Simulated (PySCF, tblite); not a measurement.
**C5H14GaO−: geometry, infrared bands and NMR shifts**

Aim: predict the infrared bands and NMR shifts of C5H14GaO− (`C[CH2][GaH2-][O]C(C)C`).

Programs: tblite 0.8.0 and PySCF 2.14.0, with density-fitted response routines of our own. Each step states its level of theory. These are calculated values for one molecule in the gas phase, unless marked as measured. Atoms are numbered from 0 throughout.

### Step 1. The molecule as given

21 atoms, charge -1, multiplicity 1; geometry from: force field or distance geometry start.

Bonds of the start (Å): C0–C1 1.53, C1–Ga2 1.99, Ga2–O3 1.85, O3–C4 1.41, C4–C5 1.50, C4–C6 1.50, C0–H7 1.11, C0–H8 1.11, C0–H9 1.10, C1–H10 1.14, C1–H11 1.09, Ga2–H12 1.62, Ga2–H13 1.60, C4–H14 1.13, C5–H15 1.12, C5–H16 1.13, C5–H17 1.10, C6–H18 1.11, C6–H19 1.11, C6–H20 1.12.

### Step 2. Optimising the geometry with GFN2-xTB

What the job is given:

```
{"job": {"kind": "relax", "xc": "GFN2-xTB", "basis": "xTB"}, "charge": -1, "multiplicity": 1}
C      3.648600     0.280400    -0.189000
C      2.479400    -0.697800    -0.281800
Ga     0.821100     0.367000     0.012700
O     -0.691900    -0.631000    -0.382000
C     -1.756400     0.044400     0.243000
C     -2.306400    -0.836200     1.332400
C     -2.802100     0.491800    -0.742100
H      3.684000     0.859000    -1.132500
H      3.406000     0.984300     0.634100
H      4.584700    -0.229100     0.072800
H      2.567400    -1.382000     0.622800
H      2.464800    -1.244900    -1.224400
H      0.692600     0.780100     1.573600
H      0.802300     1.612900    -0.992600
H     -1.290200     0.953400     0.724000
H     -1.588900    -1.676400     1.484300
H     -2.276400    -0.256600     2.297800
H     -3.284700    -1.283400     1.105400
H     -3.330100    -0.357100    -1.230100
H     -2.287200     1.072200    -1.531200
H     -3.545600     1.166000    -0.243000
```

Started as:

```sh
> OMP_NUM_THREADS=1 python probes_run.py task.json out
```

This one command runs all jobs of the session in turn.

Log:

```text
step      E/eV     max force
  0    -634.80990    1.824
  1    -634.96033    0.669
  2    -635.02543    0.562
  3    -635.07965    0.564
  4    -635.11994    0.322
  5    -635.13773    0.265
  6    -635.15329    0.332
  7    -635.17026    0.350
  8    -635.18525    0.323
  9    -635.19775    0.258
 10    -635.20822    0.216
 11    -635.21697    0.229
 12    -635.22445    0.193
 13    -635.23068    0.176
 14    -635.23652    0.188
 15    -635.24271    0.218
 16    -635.24871    0.159
 17    -635.25436    0.152
 18    -635.26003    0.165
 19    -635.26610    0.209
 20    -635.27258    0.188
 21    -635.27871    0.166
 22    -635.28364    0.145
 23    -635.28742    0.150
 24    -635.29031    0.115
 25    -635.29249    0.111
 26    -635.29447    0.094
 27    -635.29660    0.106
 28    -635.29891    0.137
 29    -635.30122    0.153
 30    -635.30347    0.144
 31    -635.30602    0.131
 32    -635.30925    0.220
 33    -635.31305    0.269
 34    -635.31735    0.254
 35    -635.32239    0.187
 36    -635.32821    0.161
 37    -635.33398    0.187
 38    -635.33893    0.215
 39    -635.34315    0.187
 40    -635.34745    0.151
 41    -635.35233    0.153
 42    -635.35714    0.178
 43    -635.36133    0.170
 44    -635.36231    0.224
 45    -635.36808    0.215
 46    -635.37216    0.140
 47    -635.38207    0.156
 48    -635.38783    0.240
 49    -635.39626    0.250
 50    -635.40771    0.220
 51    -635.42076    0.174
 52    -635.40819    0.679
 53    -635.43415    0.273
 54    -635.43890    0.169
 55    -635.44849    0.278
 56    -635.45221    0.164
 57    -635.45497    0.122
 58    -635.46004    0.099
 59    -635.46266    0.106
 60    -635.46539    0.121
 61    -635.46861    0.149
 62    -635.47208    0.119
 63    -635.47509    0.128
 64    -635.47782    0.142
 65    -635.48040    0.127
 66    -635.48251    0.176
 67    -635.48450    0.131
 68    -635.48658    0.123
 69    -635.48868    0.111
 70    -635.49026    0.101
 71    -635.49185    0.103
 72    -635.49306    0.064
 73    -635.49391    0.072
 74    -635.49489    0.070
 75    -635.49625    0.078
 76    -635.49810    0.095
 77    -635.49998    0.098
 78    -635.50171    0.109
 79    -635.50284    0.120
 80    -635.50472    0.106
 81    -635.50711    0.109
 82    -635.51022    0.115
 83    -635.51234    0.096
 84    -635.51382    0.092
 85    -635.51534    0.112
 86    -635.51611    0.124
 87    -635.51770    0.096
 88    -635.51877    0.070
 89    -635.51950    0.053
 90    -635.52003    0.049
 91    -635.52065    0.048
 92    -635.52124    0.046
 93    -635.52177    0.057
 94    -635.52223    0.064
 95    -635.52271    0.065
 96    -635.52323    0.050
 97    -635.52393    0.047
 98    -635.52463    0.059
 99    -635.52537    0.073
100    -635.52618    0.084
101    -635.52701    0.083
102    -635.52785    0.072
103    -635.52876    0.071
104    -635.52989    0.085
105    -635.53124    0.096
106    -635.53256    0.097
107    -635.53399    0.093
108    -635.53560    0.089
109    -635.53820    0.090
110    -635.53977    0.097
111    -635.54217    0.123
112    -635.54399    0.101
113    -635.54596    0.109
114    -635.54741    0.109
115    -635.54904    0.123
116    -635.55028    0.090
117    -635.55137    0.073
118    -635.55227    0.085
119    -635.55345    0.080
120    -635.55489    0.102
121    -635.55563    0.092
122    -635.55720    0.097
123    -635.55999    0.102
124    -635.56214    0.104
125    -635.56397    0.101
126    -635.56546    0.097
127    -635.56679    0.109
128    -635.56835    0.152
129    -635.57032    0.106
130    -635.57298    0.094
131    -635.57490    0.112
132    -635.57791    0.113
133    -635.58216    0.126
134    -635.58501    0.125
135    -635.58383    0.322
136    -635.58898    0.085
137    -635.59059    0.065
138    -635.59345    0.140
139    -635.59428    0.111
140    -635.59543    0.063
141    -635.59662    0.060
142    -635.59726    0.056
143    -635.59781    0.039
144    -635.59802    0.031
145    -635.59817    0.027
146    -635.59834    0.030
147    -635.59852    0.038
148    -635.59871    0.030
149    -635.59892    0.027
150    -635.59913    0.035
151    -635.59930    0.037
152    -635.59958    0.032
153    -635.59988    0.033
154    -635.60011    0.027
155    -635.60023    0.038
156    -635.60031    0.023
157    -635.60037    0.018
158    -635.60046    0.013
159    -635.60053    0.018
160    -635.60060    0.017
161    -635.60068    0.019
162    -635.60078    0.019
163    -635.60087    0.022
164    -635.60097    0.026
165    -635.60107    0.026
166    -635.60118    0.025
167    -635.60133    0.032
168    -635.60155    0.035
169    -635.60182    0.035
170    -635.60211    0.043
171    -635.60238    0.043
172    -635.60264    0.040
173    -635.60289    0.033
174    -635.60314    0.036
175    -635.60335    0.031
176    -635.60352    0.026
177    -635.60365    0.024
178    -635.60376    0.021
179    -635.60385    0.025
180    -635.60392    0.020
181    -635.60397    0.018
182    -635.60404    0.020
183    -635.60413    0.023
184    -635.60424    0.028
185    -635.60436    0.032
186    -635.60448    0.032
187    -635.60462    0.027
188    -635.60478    0.031
189    -635.60500    0.036
190    -635.60524    0.042
191    -635.60543    0.037
192    -635.60555    0.021
193    -635.60562    0.020
194    -635.60568    0.019
195    -635.60573    0.014
196    -635.60578    0.015
197    -635.60583    0.012
198    -635.60588    0.012
199    -635.60593    0.015
200    -635.60598    0.016
201    -635.60603    0.018
202    -635.60609    0.020
203    -635.60617    0.024
204    -635.60627    0.029
205    -635.60641    0.032
206    -635.60655    0.023
207    -635.60668    0.022
208    -635.60679    0.027
209    -635.60687    0.019
210    -635.60693    0.021
211    -635.60699    0.023
212    -635.60705    0.020
213    -635.60710    0.020
214    -635.60715    0.016
215    -635.60722    0.020
216    -635.60730    0.023
217    -635.60741    0.030
218    -635.60758    0.039
219    -635.60780    0.035
220    -635.60802    0.029
221    -635.60820    0.031
222    -635.60833    0.029
223    -635.60843    0.028
224    -635.60853    0.020
225    -635.60863    0.017
226    -635.60868    0.015
227    -635.60873    0.015
228    -635.60878    0.016
229    -635.60883    0.016
230    -635.60887    0.014
231    -635.60890    0.010
```

Step by step: (not every step is listed)

```csv
step,energy from step 0 (eV),largest force (eV/Å)
0,0.0000,1.8237
1,-0.1504,0.6692
2,-0.2155,0.5619
3,-0.2698,0.5637
4,-0.3100,0.3224
5,-0.3278,0.2654
6,-0.3434,0.3317
7,-0.3604,0.3505
8,-0.3754,0.3232
29,-0.4913,0.1534
50,-0.5978,0.2203
71,-0.6820,0.1034
92,-0.7113,0.0462
113,-0.7361,0.1086
134,-0.7751,0.1246
155,-0.7903,0.0381
176,-0.7936,0.0261
197,-0.7959,0.0124
218,-0.7977,0.0395
226,-0.7988,0.0149
227,-0.7988,0.0153
228,-0.7989,0.0157
229,-0.7989,0.0157
230,-0.7990,0.0136
231,-0.7990,0.0096
```

Distances of close pairs at the start and the end, largest changes first:

```csv
bond,before (Å),after (Å),change (Å)
C1–Ga2,1.993,2.066,+0.074
Ga2–O3,1.855,1.787,-0.068
Ga2–H12,1.620,1.560,-0.060
C5–H16,1.126,1.090,-0.036
C1–H10,1.138,1.105,-0.033
C6–H20,1.121,1.091,-0.030
C4–C5,1.505,1.535,+0.030
O3–C4,1.407,1.377,-0.030
```

The next job starts from the end point, and lists it.

### Step 3. Infrared spectrum with GFN2-xTB

What the job is given:

```
{"job": {"kind": "ir", "xc": "GFN2-xTB", "basis": "xTB"}, "charge": -1, "multiplicity": 1}
C      3.364365    -0.399082    -0.434450
C      1.897444    -0.529010    -0.014477
Ga     0.898180     1.251592     0.303151
O     -0.764620     0.997604     0.905969
C     -1.969791     0.367421     0.689286
C     -1.896935    -1.119088     1.065832
C     -2.433278     0.507875    -0.765405
H      3.443599     0.140909    -1.378239
H      3.924769     0.163320     0.312917
H      3.847751    -1.376776    -0.560065
H      1.861702    -1.149966     0.898260
H      1.383521    -1.136451    -0.781765
H      1.484001     2.110010     1.465978
H      0.874388     2.126735    -1.013044
H     -2.734863     0.844078     1.340234
H     -1.571703    -1.214988     2.099596
H     -2.866101    -1.604098     0.944874
H     -1.161145    -1.606028     0.428708
H     -1.690530     0.042997    -1.411461
H     -2.494794     1.562942    -1.022680
H     -3.404880     0.036949    -0.918988
```

Log:

```text
mode    cm-1     km/mol
  1      20.0      1.41
  2      49.0      1.47
  3      49.8      0.42
  4      59.4      0.65
  5      96.7      0.05
  6     172.3      1.30
  7     189.4      0.01
  8     202.5      4.47
  9     230.4      2.28
 10     325.6     17.68
 11     372.8     57.25
 12     400.2     27.15
 13     428.5     25.62
 14     458.7     87.48
 15     511.6     11.93
 16     533.9     81.55
 17     628.6    123.85
 18     668.8    436.32
 19     767.9    426.65
 20     869.8      2.46
 21     926.3      0.17
 22     930.3     15.16
 23     957.4      0.76
 24     987.6     15.70
 25    1009.3     49.26
 26    1042.8     10.55
 27    1127.7     14.84
 28    1157.3     21.16
 29    1180.1    180.74
 30    1253.2     13.31
 31    1264.4      4.75
 32    1322.2     23.86
 33    1329.7     34.76
 34    1375.3      3.42
 35    1388.9      3.22
 36    1401.5      7.10
 37    1475.3      0.52
 38    1481.4    215.08
 39    1484.8     19.09
 40    1493.3     10.87
 41    1504.8     60.29
 42    1505.6      4.85
 43    1518.6      0.93
 44    1520.6      7.55
 45    1625.6    604.47
 46    2712.0    206.88
 47    2790.0    161.03
 48    2823.6     92.41
 49    2883.5    190.81
 50    2975.9      6.18
 51    2981.2     78.52
 52    2984.6    186.90
 53    2993.0     41.26
 54    3011.4     17.57
 55    3019.8     77.89
 56    3025.7     46.76
 57    3027.1     34.14
```

The strongest bands and the atoms that carry them (share of the mass-weighted mode):

```csv
cm⁻¹,km/mol,atoms
669,436.3,"H13 47 %, H12 45 %"
768,426.6,"H12 49 %, H13 49 %"
1180,180.7,"C4 45 %, O3 21 %"
1481,215.1,H13 60 %
1626,604.5,"H12 87 %, H13 11 %"
2712,206.9,H14 94 %
2884,190.8,H9 91 %
2985,186.9,"H16 59 %, H20 34 %"
```

### Step 4. NMR shieldings: PBE0/pcSseg-1

Settings changed since step 3:

```diff
@@ -1,2 +1,2 @@
-{"job": {"kind": "ir", "xc": "GFN2-xTB", "basis": "xTB"}, "charge": -1, "multiplicity": 1}
+{"job": {"kind": "nmr", "xc": "PBE0", "basis": "pcSseg-1"}, "charge": -1, "multiplicity": 1}
 C      3.364365    -0.399082    -0.434450
```

Level: GIAO PBE0/pcSseg-1 NMR shielding, non-relativistic, gas phase.

Log:

```text
coarse grid: 73104 points
cycle   1  E = -2198.0293119528  dE = -1.606e-01  |g| = 1.264e+00  |ddm| = 3.895e+00
cycle   2  E = -2197.6255115179  dE =  4.038e-01  |g| = 1.901e+00  |ddm| = 4.099e+00
cycle   3  E = -2198.2390679025  dE = -6.136e-01  |g| = 3.664e-01  |ddm| = 3.474e+00
cycle   4  E = -2198.2620967009  dE = -2.303e-02  |g| = 8.935e-02  |ddm| = 3.634e-01
cycle   5  E = -2198.2632495388  dE = -1.153e-03  |g| = 2.175e-02  |ddm| = 8.910e-02
cycle   6  E = -2198.2633438478  dE = -9.431e-05  |g| = 6.105e-03  |ddm| = 2.343e-02
cycle   7  E = -2198.2633521748  dE = -8.327e-06  |g| = 1.046e-03  |ddm| = 5.027e-03
final grid: 155752 points
cycle   8  E = -2198.2633368777  dE = -1.058e-07  |g| = 1.245e-03  |ddm| = 4.589e-03
cycle   9  E = -2198.2633365964  dE =  2.813e-07  |g| = 1.786e-03  |ddm| = 3.146e-03
cycle  10  E = -2198.2633372216  dE = -6.252e-07  |g| = 2.332e-04  |ddm| = 1.890e-03
cycle  11  E = -2198.2633372316  dE = -1.002e-08  |g| = 4.095e-05  |ddm| = 1.878e-04
cycle  12  E = -2198.2633372319  dE = -2.619e-10  |g| = 6.490e-06  |ddm| = 4.763e-05
converged SCF energy = -2198.2633372319

GIAO shielding tensors (ppm)
atom      isotropic    diamagn.    paramagn.     s11        s22        s33       span
  0 C      171.840     243.432     -71.591    161.718    166.406    187.397     25.678
  1 C      175.286     251.804     -76.518    168.234    168.510    189.115     20.881
  2 Ga    1488.390    2638.654   -1150.264   1433.724   1457.182   1574.265    140.541
  3 O      276.749     404.589    -127.841    203.418    296.018    330.810    127.391
  4 C      115.130     236.107    -120.977     93.993     96.275    155.120     61.127
  5 C      154.988     250.192     -95.204    135.860    144.640    184.463     48.603
  6 C      157.118     250.303     -93.184    142.766    145.037    183.552     40.786
  7 H       30.742      29.576       1.166     26.092     29.473     36.660     10.568
  8 H       30.779      29.055       1.724     25.990     29.488     36.860     10.869
  9 H       30.461      28.053       2.408     24.944     28.200     38.239     13.294
 10 H       31.547      34.093      -2.546     26.644     31.932     36.064      9.420
 11 H       31.629      34.596      -2.967     26.664     32.093     36.131      9.467
 12 H       27.923      31.244      -3.321     21.030     23.952     38.788     17.758
 13 H       27.541      31.037      -3.496     21.193     23.994     37.435     16.242
 14 H       27.245      29.328      -2.084     23.171     25.865     32.698      9.527
 15 H       30.487      31.571      -1.084     27.254     28.694     35.511      8.257
 16 H       31.226      31.018       0.208     27.096     29.058     37.523     10.427
 17 H       30.822      33.124      -2.302     27.840     31.200     33.426      5.586
 18 H       30.727      32.728      -2.001     27.938     31.192     33.052      5.114
 19 H       30.283      30.845      -0.562     26.563     28.667     35.619      9.056
 20 H       31.192      30.571       0.621     27.143     29.099     37.333     10.189
```

Wall time 33 s (1 thread of Arm Neoverse V2, shared host); peak memory 1 GiB.

Shifts follow as δ = σ(reference) − σ, with reference shieldings (ppm) from runs at the same level and on the same kind of geometry: ¹H TMS 31.72, ¹³C TMS 186.9, ¹⁷O H2O 336.1. The references are single molecules in the gas phase, so shifts against H2O, NH3, PH3, H3PO4 or CFCl3 are not on the usual liquid scales and can be off by tens of ppm. Atoms listed in one row are averaged.

```csv
atoms,environment,σ (ppm),δ (ppm)
C4,sp3 CH bonded to O,115.1,71.8
"C5, C6",methyl carbon,156.1,30.9
C0,methyl carbon,171.8,15.1
C1,sp3 CH2 bonded to Ga,175.3,11.6
H14,hydrogen on an sp3 CH bonded to O,27.24,4.47
"H12, H13","hydrogen on a Ga bonded to C, O",27.73,3.98
"H7, H8, H9",hydrogen on a methyl carbon,30.66,1.06
"H15, H16, H17, H18, H19, H20",hydrogen on a methyl carbon,30.79,0.93
"H10, H11",hydrogen on an sp3 CH2 bonded to Ga,31.59,0.13
Ga2,"Ga bonded to C, O, 2 H",1488,–
O3,"oxygen bonded to C, Ga",276.7,59.3
```

The run also stored atomic charges by several schemes (e):

```csv
atoms,Mulliken,IAO,Hirshfeld,ESP fit
C0,-0.26,-0.39,-0.14,-0.24
C1,-0.65,-0.55,-0.22,-0.21
Ga2,0.75,0.41,0.20,0.64
O3,-0.75,-0.64,-0.31,-0.74
C4,0.08,0.14,0.04,0.85
"C5, C6",-0.26,-0.43,-0.14,-0.58
```

Mayer bond orders: C0–C1 1.05, C1–Ga2 0.68, Ga2–O3 0.62, O3–C4 1.04, C4–C5 1.01, C4–C6 1.01.

### Step 5. Outcome

```
                                                               quantity                             value
                              strongest single infrared mode (GFN2-xTB)             1626 cm⁻¹, 604 km/mol
                                           zero-point energy (GFN2-xTB)                    106.5 kcal/mol
¹³C shifts against TMS (PBE0/pcSseg-1, means over atoms taken as alike)        71.8, 30.9, 15.1, 11.6 ppm
 ¹H shifts against TMS (PBE0/pcSseg-1, means over atoms taken as alike)  4.47, 3.98, 1.06, 0.93, 0.13 ppm
                                 ¹⁷O shifts against H2O (PBE0/pcSseg-1)                          59.3 ppm
                                       shieldings of Ga (PBE0/pcSseg-1)                    Ga2 1488.4 ppm
```

In words: Over 231 steps the energy fell by 0.799 eV; of the close pairs, C1–Ga2 changed most, 1.993 to 2.066 Å. All 57 modes are real, so the xTB geometry is a minimum. The strongest single mode, at 1626 cm⁻¹, moves mainly H12. GFN2-xTB is a fitted tight-binding method: band positions and strengths are rough. Its intensities can rank the bands wrongly. The most deshielded carbon is C4 (sp3 CH bonded to O), at 71.8 ppm: deshielded by the electronegative neighbour. The most deshielded hydrogen is H14 (hydrogen on an sp3 CH bonded to O), at 4.47 ppm: its carbon carries O, hence the downfield position. At PBE0/pcSseg-1: The largest span, 141 ppm, is at Ga2, where the paramagnetic term is -1150 ppm. Spin-orbit coupling is left out, which matters for shieldings and couplings at and beside the heavy atoms.
